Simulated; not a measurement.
# Ca2PF: lattice vibrations and screening, part 4 of 4

Aim: for Ca2PF, find the equilibrium cell, relax to small forces and stress, get the zone-centre modes and read the electric field gradients at the nuclei.

DFT PBE, scalar-relativistic, plane waves, PAW. The cell was made up by rule, so the compound may not exist in this form.

### Step 6. Phonons at the zone centre

input.yaml reads:

```yaml
crystal:
  lattice:
    - [2.0390536362, 1.1772481657, 5.9753868568]
    - [-2.0390536362, 1.1772481657, 5.9753868568]
    - [0.0, -2.3544963315, 5.9753868568]
  atoms:
    - { symbol: Ca, position: [0.2509717658, 0.2509717658, 0.2509717658] }
    - { symbol: Ca, position: [0.7490282342, 0.7490282342, 0.7490282342] }
    - { symbol: P, position: [0.0, 0.0, 0.0] }
    - { symbol: F, position: [0.5, 0.5, 0.5] }
basis:
  ecutwfc: 420
kpoints:
  mp_grid: { grid: [9, 9, 9] }
hamiltonian:
  xc: pbe
scf:
  occupations: { method: fixed }
output:
  eigenvalues: true
phonons:
  method: dfpt
  dielectric: true
  rigid_motions: translations
  eigenvectors: true
```

The log of the run:

```text
Warning: RAYON_NUM_THREADS=1 ignored (pool sized by the plan → 1); use --threads N
Engine: dft, x86_64-unknown-linux-gnu
Pseudopotentials: kind: paw
Pseudopotential: Ca, paw, valence charge 10, recommended cutoff 420 eV (normal), Ca.paw
Pseudopotential: P, paw, valence charge 5, recommended cutoff 420 eV (normal), P.paw
Pseudopotential: F, paw, valence charge 7, recommended cutoff 420 eV (normal), F.paw
Functional definition: PBE
  parameter kappa = 0.804
  parameter beta = 0.06672455060314922
  exchange = pbe_x(kappa = kappa, mu = beta*pi^2/3)
  correlation = pbe_c(beta = beta)
Crystal: 4 atoms, lattice volume = 86.062 Å³
Basis set: ecut = 420 eV, 1687 PW (Γ), exchange–correlation on 90×90×90 points (8 copies of the dense FFT grid, shifted against one another)
Bands: 20, of which v1, the nominal top of the filled ones, is band 16 counted from 1 (15 counted from 0)
Symmetry: 12 space group operations
k-points: 205 of 729 (irreducible under 2 space group operations, time reversal used)
Non-local potential: Ca, projectors of the file, l = 0: 3, l = 1: 2, l = 2: 2
Non-local potential: P, projectors of the file, l = 0: 2, l = 1: 2, l = 2: 2
Non-local potential: F, projectors of the file, l = 0: 2, l = 1: 2, l = 2: 1
PAW form: soft (Blöchl's): semilocal exchange-correlation on the pseudo side does not see the compensation charge
PAW one-centre angular grid: Ca, 110 points (default); XC on 64 Gauss nodes
PAW one-centre angular grid: P, 110 points (default); XC on 64 Gauss nodes
PAW one-centre angular grid: F, 110 points (default); XC on 64 Gauss nodes
Initial density: superposition of atomic densities (neutral atoms: chi_scale 0, normalization atom), corrected by the library's trained network
Initial wavefunctions: pseudopotential atomic-orbital guess
Functional: x = pbe(κ = 0.804, μ = 0.2195149727645171), c = pbe(β = 0.06672455060314922)
SCF iter   1: F=—  HF=-5203.050253 eV  |F-HF|=—  |Δ(HF+E_count)|=         —  Δρ=1.54e-3  dr2=1.56e-3  ethr=1.77e-3  ⟨swp⟩=5.2  Hψ=18343  notcnv=0  defer=347
preconditioner: auto → Resta (q_TF=auto, 2.314 Å⁻¹)  ε∞=5.5  [insulator: Δε(μ)=1.176 eV  Ē_g=7.084 eV  n_scr=22 (ndim 8)  ℏωp=15.0 eV  f_vac=0.000  ε∞_Penn≈5.5]
SCF iter   2: F=—  HF=-5203.050672 eV  |F-HF|=—  |Δ(HF+E_count)|=   4.19e-4  Δρ=9.62e-4  dr2=6.07e-4  ethr=4.88e-6  ⟨swp⟩=3.4  Hψ=10235  notcnv=0  defer=408
SCF iter   3: F=—  HF=-5203.050751 eV  |F-HF|=—  |Δ(HF+E_count)|=   7.96e-5  Δρ=4.87e-4  dr2=1.72e-4  ethr=1.90e-6  ⟨swp⟩=2.0  Hψ=5934  notcnv=0  defer=404
SCF iter   4: F=—  HF=-5203.050803 eV  |F-HF|=—  |Δ(HF+E_count)|=   5.17e-5  Δρ=1.04e-4  dr2=1.60e-5  ethr=5.37e-7  ⟨swp⟩=2.0  Hψ=5556  notcnv=0  defer=398
SCF iter   5: F=—  HF=-5203.050801 eV  |F-HF|=—  |Δ(HF+E_count)|=   1.69e-6  Δρ=5.09e-5  dr2=2.39e-6  ethr=5.02e-8  ⟨swp⟩=2.0  Hψ=6013  notcnv=0  defer=363
SCF iter   6: F=—  HF=-5203.050823 eV  |F-HF|=—  |Δ(HF+E_count)|=   2.20e-5  Δρ=9.82e-6  dr2=1.33e-7  ethr=7.48e-9  ⟨swp⟩=2.0  Hψ=6128  notcnv=0  defer=361
SCF iter   7: F=—  HF=-5203.050823 eV  |F-HF|=—  |Δ(HF+E_count)|=   4.84e-8  Δρ=3.70e-6  dr2=1.63e-8  ethr=4.15e-10  ⟨swp⟩=2.0  Hψ=6741  notcnv=0  defer=359
SCF iter   8: F=—  HF=-5203.050823 eV  |F-HF|=—  |Δ(HF+E_count)|=   2.54e-9  Δρ=9.41e-7  dr2=1.32e-9  ethr=5.10e-11  ⟨swp⟩=2.3  Hψ=6925  notcnv=0  defer=359
SCF iter   9: F=-5203.050823 eV  HF=-5203.050823 eV  |F-HF|=9.09e-12  |Δ(HF+E_count)|=  1.04e-10  Δρ=1.75e-7  dr2=5.06e-11  ethr=1.00e-12  ⟨swp⟩=13.5  Hψ=38141  notcnv=0
SCF 1 converged in 9 iterations: F = -5203.050823 eV  dr2 = 5.06e-11
NSCF: frozen V_eff on 10 k-points
DFPT response loops at Γ: preconditioner auto → Resta (q_TF=auto, 2.314 Å⁻¹)  ε∞=7.1 (no band partly filled); β = 1.00, the filter's whole step (`scf.mixing.beta` (0.50) is not read by the response loops at its default; to damp them type it under 1.00, their step now; it binds the ground state too); Broyden in place of MSR1
── the response to a field inside a basis, on 10×10×10 k-points: an SCF that follows is theirs, and a resumed run solves both again ──
Bands: 17, of which v1, the nominal top of the filled ones, is band 16 counted from 1 (15 counted from 0)
k-points: 110 of 1000
Initial density: handed on by an earlier stage of this run
Initial wavefunctions: pseudopotential atomic-orbital guess (no wavefunctions were taken with the density)
Eigensolver: Dense (110 Hₖ)
SCF iter   1: F=—  HF=-5203.045625 eV  |F-HF|=—  |Δ(HF+E_count)|=         —  Δρ=2.50e-4  dr2=1.18e-5  ethr=1.00e-1
preconditioner: auto → Resta (q_TF=auto, 2.314 Å⁻¹)  ε∞=7.2  [insulator: Δε(μ)=1.208 eV  Ē_g=6.002 eV  n_scr=22 (ndim 8)  ℏωp=15.0 eV  f_vac=0.000  ε∞_Penn≈7.2]
SCF iter   2: F=—  HF=-5203.045625 eV  |F-HF|=—  |Δ(HF+E_count)|=   4.39e-7  Δρ=9.11e-5  dr2=4.00e-6  ethr=3.69e-8
SCF iter   3: F=—  HF=-5203.045625 eV  |F-HF|=—  |Δ(HF+E_count)|=   2.68e-7  Δρ=5.08e-5  dr2=6.26e-7  ethr=1.25e-8
SCF iter   4: F=-5203.045625 eV  HF=-5203.045625 eV  |F-HF|=3.51e-9  |Δ(HF+E_count)|=   1.73e-7  Δρ=1.51e-5  dr2=6.33e-8  ethr=1.96e-9
SCF 1 converged in 4 iterations: F = -5203.045625 eV  dr2 = 6.33e-8
DFPT response loops at Γ: preconditioner auto → Resta (q_TF=auto, 2.314 Å⁻¹)  ε∞=7.0 (no band partly filled); β = 1.00, the filter's whole step (`scf.mixing.beta` (0.50) is not read by the response loops at its default; to damp them type it under 1.00, their step now; it binds the ground state too); Broyden in place of MSR1
SCF converged after 9 iterations
Free energy (F): -5203.050823 eV
Harris-Foulkes:  -5203.050823 eV  (|F-HF|=9.09e-12)
Internal energy: -5203.050823 eV  (E = F + TS)
E sigma→0 (E₀):  -5203.050823 eV
Fermi energy:    6.528062 eV
--- Per-component energies (eV) ---
  E_band       = -309.652184
  E_kinetic    = 834.143256
  E_local      = -2146.066298  (includes V_loc(G=0)·N_el)
  E_nonlocal   = 234.811894
  E_hartree    = 738.939792
  E_xc         = -418.008818
  E_vxc        = -508.243255  (∫ρ·V_xc dr)
  E_paw        = -2486.216273  (= ΣΔE_a)
  E_vpaw       = -202.179327  (= ΣTr[D̂ρ^β])
  E_aug_tail   = 0.002041  (compensation charges beyond the density's cutoff)
  E_ewald      = -1960.656418
  E_smearing   = -0.000000  (= −TS)
  E_closure    = 0.000000  (closes the sum)
  Σ components = -5203.050823   (vs F -5203.050823, Δ=0.00e0)
--- Band table (eV; the first three rows and the last of 205) ---
  k-point 0: bands = ["-33.7814", "-33.7590", "-17.0293", "-14.9128", "-14.7768", "-14.7589", "-14.7589", "-14.7282", "-14.7282", "-2.1335", "1.2259", "1.3254", "1.3254", "5.1249", "6.5281", "6.5281", "7.7048", "9.6054", "9.6054", "10.3091"]
  k-point 1: bands = ["-33.7799", "-33.7589", "-17.0286", "-14.9163", "-14.7809", "-14.7683", "-14.7605", "-14.7315", "-14.7282", "-2.0760", "1.2579", "1.3038", "1.3211", "5.1439", "6.1139", "6.4774", "7.9572", "9.5207", "9.7931", "10.4391"]
  k-point 2: bands = ["-33.7761", "-33.7591", "-17.0270", "-14.9181", "-14.7948", "-14.7916", "-14.7643", "-14.7402", "-14.7320", "-1.9179", "1.2174", "1.3096", "1.3417", "5.2201", "5.4356", "6.3661", "8.3326", "9.2669", "10.2794", "10.5735"]
  k-point 204: bands = ["-33.7704", "-33.7685", "-17.0285", "-14.8949", "-14.8039", "-14.7571", "-14.7542", "-14.7391", "-14.7379", "-2.0776", "1.2768", "1.3304", "1.4932", "4.4790", "6.1775", "6.4295", "8.8781", "9.3763", "10.0501", "10.3234"]
--- Phonons (Γ-DFPT): 6 representative perturbations + reference, on 205 of 729 k-points (Σ response iterations 19) ---
  k mesh reduced under 2 symmetry operations, with k and −k counted as one. Each operation leaves every solved perturbation unchanged. A smaller set is not considered because the run solves the response to a homogeneous field
  ASR residual: 9.782e-5 → 0.000e0 eV/Å²; symmetrization residual: 1.465e-5 eV/Å²
  ASR residual per site (eV/Å²): 4.63e-5 4.63e-5 9.78e-5 4.47e-5
  Γ frequencies (cm⁻¹): -87.40 -87.40 0.00 0.00 0.00 134.26 156.95 156.95 251.73 270.33 270.33 292.02
  ε∞ (high-frequency dielectric tensor):
        6.092686     0.000000     0.000000
        0.000000     6.092686     0.000000
        0.000000     0.000000     4.832938
  softest optical mode at Γ: -87.40 cm⁻¹; the repairs (sum rule, projections) moved no ω² at Γ by more than (1.84 cm⁻¹)²
  Born effective charges Z* (e; rows j = field, columns β = displacement):
    site 0:
         2.35781    0.00000   -0.00000
        -0.00000    2.35781    0.00000
        -0.00000    0.00000    1.97231
    site 1:
         2.35781    0.00000   -0.00000
        -0.00000    2.35781    0.00000
        -0.00000    0.00000    1.97231
    site 2:
        -3.10250   -0.00000    0.00000
        -0.00000   -3.10250   -0.00000
         0.00000   -0.00000   -1.94459
    site 3:
        -1.61313    0.00000   -0.00000
         0.00000   -1.61313    0.00000
        -0.00000    0.00000   -2.00003
  Z* charge neutrality: 1.831e-3 e pre-enforcement
  solved inside a basis spanned on kpoints, on 10×10×10 k-points, its susceptibility summed on 14×14×14: ε∞ is read to err by 1.9e-2, Z* by 2.1e-2 e (field_mesh: kpoints solves on kpoints); Z* is corrected for what the basis lacks
  optical modes at Γ without the LO–TO term, one row a degenerate level:
      ω (cm⁻¹)  modes    IR ((D/Å)²/amu)
        -87.40      2            11.4406
        134.26      1             9.8722
        156.95      2             0.0000
        251.73      1             0.0000
        270.33      2            22.0192
        292.02      1             2.2805
  optical modes at Γ + LO–TO along q̂ = [1.0000, 0.0000, 0.0000]:
      ω (cm⁻¹)  modes    IR ((D/Å)²/amu)
        -87.40      1             5.7203
         79.31      1             1.8914
        134.26      1             9.8722
        156.95      2             0.0000
        251.73      1             0.0000
        270.33      1            11.0096
        292.02      1             2.2805
        356.65      1            14.8384
  optical modes at Γ + LO–TO along q̂ = [0.0000, 1.0000, 0.0000]:
      ω (cm⁻¹)  modes    IR ((D/Å)²/amu)
        -87.40      1             5.7203
         79.31      1             1.8914
        134.26      1             9.8722
        156.95      2             0.0000
        251.73      1             0.0000
        270.33      1            11.0096
        292.02      1             2.2805
        356.65      1            14.8384
  optical modes at Γ + LO–TO along q̂ = [0.0000, 0.0000, 1.0000]:
      ω (cm⁻¹)  modes    IR ((D/Å)²/amu)
        -87.40      2            11.4406
        156.95      2             0.0000
        233.79      1             3.8848
        251.73      1             0.0000
        270.33      2            22.0192
        333.11      1             8.2679
```

Run time: 9.1 min. Hardware: 1 thread of an x86-64 CPU, shared host; peak memory 1.7 GiB.

Optical levels at the zone centre, without the three acoustic modes and without the macroscopic field of LO modes (i: imaginary):

| cm⁻¹ | THz | modes | IR intensity ((D/Å)²/amu) |
| --- | --- | --- | --- |
| 87i | 2.62i | 2 | 11.44 |
| 134 | 4.03 | 1 | 9.87 |
| 157 | 4.71 | 2 | 0.00 |
| 252 | 7.55 | 1 | 0.00 |
| 270 | 8.10 | 2 | 22.02 |
| 292 | 8.75 | 1 | 2.28 |

Displacements in the most unstable mode (87i cm⁻¹), eigenvector over the root of the mass, scaled so that the longest move is 1. It is one member of a degenerate level, so its direction within the level is arbitrary.

| atom | x | y | z |
| --- | --- | --- | --- |
| Ca1 | -0.21 | 0.00 | 0.00 |
| Ca2 | -0.21 | 0.00 | 0.00 |
| P3 | -0.07 | 0.00 | 0.00 |
| F4 | 1.00 | 0.01 | 0.00 |

Displacements in the highest mode (292 cm⁻¹), eigenvector over the root of the mass, scaled so that the longest move is 1.

| atom | x | y | z |
| --- | --- | --- | --- |
| Ca1 | 0.00 | 0.00 | -0.27 |
| Ca2 | 0.00 | 0.00 | -0.27 |
| P3 | 0.00 | 0.00 | 1.00 |
| F4 | 0.00 | 0.00 | -0.49 |

Diagonal Born charges in e, distinct sites:

| atom | Z*xx | Z*yy | Z*zz | mean |
| --- | --- | --- | --- | --- |
| Ca1 | 2.36 | 2.36 | 1.97 | 2.23 |
| P3 | -3.10 | -3.10 | -1.94 | -2.72 |
| F4 | -1.61 | -1.61 | -2.00 | -1.74 |

### Step 7. Field gradients

Changes to input.yaml since step 6:

```diff
@@ -19,7 +19,11 @@
 output:
+  forces: true
+  stress: true
   eigenvalues: true
-phonons:
-  method: dfpt
-  dielectric: true
-  rigid_motions: translations
-  eigenvectors: true
+  efg: {}
+checkpoint:
+  read: start.run
+  write: ck
+  compress: false
+  write_wavefunctions: false
+  write_every: 100000
```

The log of the run:

```text
Warning: RAYON_NUM_THREADS=1 ignored (pool sized by the plan → 1); use --threads N
basis.fft_grid_basis auto: the FFT boxes are laid along the combinations [[1, 0, -1], [0, 1, -1], [0, 0, 1]] of the cell's own vectors, 4.078, 4.078 and 6.423 Å long. The dense box has 30×30×45 points. Along the cell's own vectors, as sized, it would have 45×45×45, 2.25 times as many. Of the 12 symmetry operations that the crystal satisfies within crystal.symmetry.tolerance (time reversal apart; of a slab, those that keep its plane) the dense box along the cell's own vectors carries 12, and the one as laid loses 8 of those. basis.fft_grid_basis: typed keeps the cell's own vectors: state it where this run's energies or levels are differenced outside the engine with another run's, or held beside a run that keeps those vectors.
[... 10 set-up lines as earlier in the session ...]
Crystal: 4 atoms, lattice volume = 86.062 Å³
Basis set: ecut = 420 eV, 1687 PW (Γ), FFT grids on a1−a3, a2−a3, a3, exchange–correlation on 60×60×90 points (8 copies of the dense FFT grid, shifted against one another)
Bands: 20, of which v1, the nominal top of the filled ones, is band 16 counted from 1 (15 counted from 0)
[... 2 set-up lines as earlier in the session ...]
k-points: 85 of 729
[... 7 set-up lines as earlier in the session ...]
Initial density: read from a saved state, or passed on in memory by an earlier SCF of this step, an earlier step, the calling program or the single point that the run made first
[... 2 set-up lines as earlier in the session ...]
iter 1 solved again at ethr=6.92e-7 eV; its pass at ethr=3.10e-3 eV (dr2=2.21e-4 eV) is discarded
SCF iter   1: F=—  HF=-5203.050824 eV  |F-HF|=—  |Δ(HF+E_count)|=         —  Δρ=8.43e-7  dr2=3.38e-10  ethr=6.92e-7  ⟨swp⟩=3.3  Hψ=11901  notcnv=0  defer=168
eigensolver tolerance schedule: the retry pair's looser diagonalisation over-reported the residual by 655038.48 of it (diagonalisation noise at an unbounded share of the residual, at the tolerance the schedule requests for it); recorded, not acted on — ethr = c·dr2/N_el stays at c = 1.0e-1
preconditioner: auto → Resta (q_TF=auto, 2.314 Å⁻¹)  ε∞=5.5  [insulator: Δε(μ)=1.177 eV  Ē_g=7.072 eV  n_scr=22 (ndim 8)  ℏωp=15.0 eV  f_vac=0.000  ε∞_Penn≈5.5]
SCF iter   2: F=—  HF=-5203.050823 eV  |F-HF|=—  |Δ(HF+E_count)|=   2.13e-7  Δρ=4.13e-7  dr2=8.28e-11  ethr=1.06e-12  ⟨swp⟩=13.1  Hψ=12816  notcnv=0
SCF iter   3: F=-5203.050823 eV  HF=-5203.050823 eV  |F-HF|=1.82e-12  |Δ(HF+E_count)|=  3.64e-12  Δρ=2.75e-7  dr2=3.46e-11  ethr=1.00e-12  ⟨swp⟩=1.0  Hψ=3740  notcnv=0
SCF 1 converged in 3 iterations: F = -5203.050823 eV  dr2 = 3.46e-11
SCF converged after 3 iterations
Free energy (F): -5203.050823 eV
Harris-Foulkes:  -5203.050823 eV  (|F-HF|=1.82e-12)
Internal energy: -5203.050823 eV  (E = F + TS)
E sigma→0 (E₀):  -5203.050823 eV
Fermi energy:    6.528067 eV
--- Per-component energies (eV) ---
  E_band       = -309.652094
  E_kinetic    = 834.143233
  E_local      = -2146.066278  (includes V_loc(G=0)·N_el)
  E_nonlocal   = 234.811880
  E_hartree    = 738.939799
  E_xc         = -418.008813
  E_vxc        = -508.243248  (∫ρ·V_xc dr)
  E_paw        = -2486.216267  (= ΣΔE_a)
  E_vpaw       = -202.179318  (= ΣTr[D̂ρ^β])
  E_aug_tail   = 0.002041  (compensation charges beyond the density's cutoff)
  E_ewald      = -1960.656418
  E_smearing   = -0.000000  (= −TS)
  E_closure    = 0.000000  (closes the sum)
  Σ components = -5203.050823   (vs F -5203.050823, Δ=0.00e0)
--- Forces (eV/Å), atoms counted from 1 ---
  atom   1  Ca     0.00000000     0.00000000    -0.00021975
  atom   2  Ca    -0.00000000    -0.00000000     0.00021975
  atom   3  P     -0.00000000     0.00000000     0.00000000
  atom   4  F     -0.00000000     0.00000000     0.00000000
  max |Σ_I F_I| component: 4.63e-18 eV/Å
--- Stress (GPa, compression-positive) ---
        0.000696       0.000000      -0.000000
        0.000000       0.000696       0.000000
       -0.000000       0.000000      -0.001615
  P = ⅓ Tr σ = -0.0001 GPa (-0.001 kbar)
--- PAW observables at the nuclei: V_zz in 10²¹ V/m², potentials from the cell's mean, atoms counted from 1 ---
  atom   1  Ca V_zz =    +2.775305   η = 0.0000   by run symmetry: allowed
            electrostatic potential = -2213.026292 V   contact ρ = none
  atom   2  Ca V_zz =    +2.775305   η = 0.0000   by run symmetry: allowed
            electrostatic potential = -2213.026292 V   contact ρ = none
  atom   3  P  V_zz =    +2.999587   η = 0.0000   by run symmetry: allowed
            electrostatic potential = -1495.088737 V   contact ρ = none
  atom   4  F  V_zz =    -2.954657   η = 0.0000   by run symmetry: allowed
            electrostatic potential = -736.778661 V   contact ρ = none
--- Band table (eV; the first three rows and the last of 85) ---
  k-point 0: bands = ["-33.7813", "-33.7589", "-17.0293", "-14.9128", "-14.7768", "-14.7589", "-14.7589", "-14.7281", "-14.7281", "-2.1335", "1.2259", "1.3254", "1.3254", "5.1249", "6.5281", "6.5281", "7.7048", "9.6055", "9.6055", "10.3091"]
  k-point 1: bands = ["-33.7799", "-33.7589", "-17.0286", "-14.9163", "-14.7809", "-14.7683", "-14.7605", "-14.7315", "-14.7282", "-2.0760", "1.2579", "1.3038", "1.3211", "5.1439", "6.1139", "6.4774", "7.9572", "9.5207", "9.7931", "10.4391"]
  k-point 2: bands = ["-33.7761", "-33.7591", "-17.0270", "-14.9181", "-14.7947", "-14.7916", "-14.7643", "-14.7402", "-14.7320", "-1.9179", "1.2174", "1.3096", "1.3416", "5.2201", "5.4356", "6.3661", "8.3326", "9.2669", "10.2794", "10.5735"]
  k-point 84: bands = ["-33.7704", "-33.7685", "-17.0286", "-14.8949", "-14.8039", "-14.7571", "-14.7542", "-14.7391", "-14.7379", "-2.0776", "1.2767", "1.3303", "1.4932", "4.4790", "6.1775", "6.4295", "8.8781", "9.3763", "10.0501", "10.3234"]
```

It took 7.6 s on 1 thread of an x86-64 CPU, shared host; peak memory 0.52 GiB.

One row a distinct site:

| atom | V_zz (10²¹ V/m²) | η |
| --- | --- | --- |
| Ca1 | 2.78 | 0.00 |
| P3 | 3.00 | 0.00 |
| F4 | -2.95 | 0.00 |

### Step 8. Results

The summary covers parts 1 to 4. Changes of volume or cell count from the first structure of part 1.

```
                                                               quantity                                                                        value
                                            relaxed cell (conventional)  a = 4.078 Å, b = 4.078 Å, c = 17.926 Å, α = 90.00°, β = 90.00°, γ = 120.00°
                                                   space group (0.01 Å)                                                               R-3m (No. 166)
                                                                 volume                                                                21.52 Å³/atom
formation energy (elements from runs with the same settings, not shown)                                                                -2.02 eV/atom
                              optical modes at Γ (without the LO field)                                                              87i to 292 cm⁻¹
                                                   ε∞, principal values                                                             4.83, 6.09, 6.09
                                                      mean Born charges                                                 Ca +2.23, P -2.72, F -1.74 e
                                                  largest V_zz, in size                                                         3.00 ×10²¹ V/m² at P
```

What this shows: Relaxation raised the volume by 14.1 %. The structure is unstable at the zone centre: 2 of 9 optical modes are imaginary (lowest 87i cm⁻¹). ε∞ is 4.83, 6.09, 6.09; with unstable modes no static constant is defined. The largest field gradient is at P3 (3.00 ×10²¹ V/m²); where the nucleus has a quadrupole moment, the product sets the coupling seen in NMR or NQR. η is zero at all sites: each lies on an axis of threefold or higher symmetry, or has no gradient.
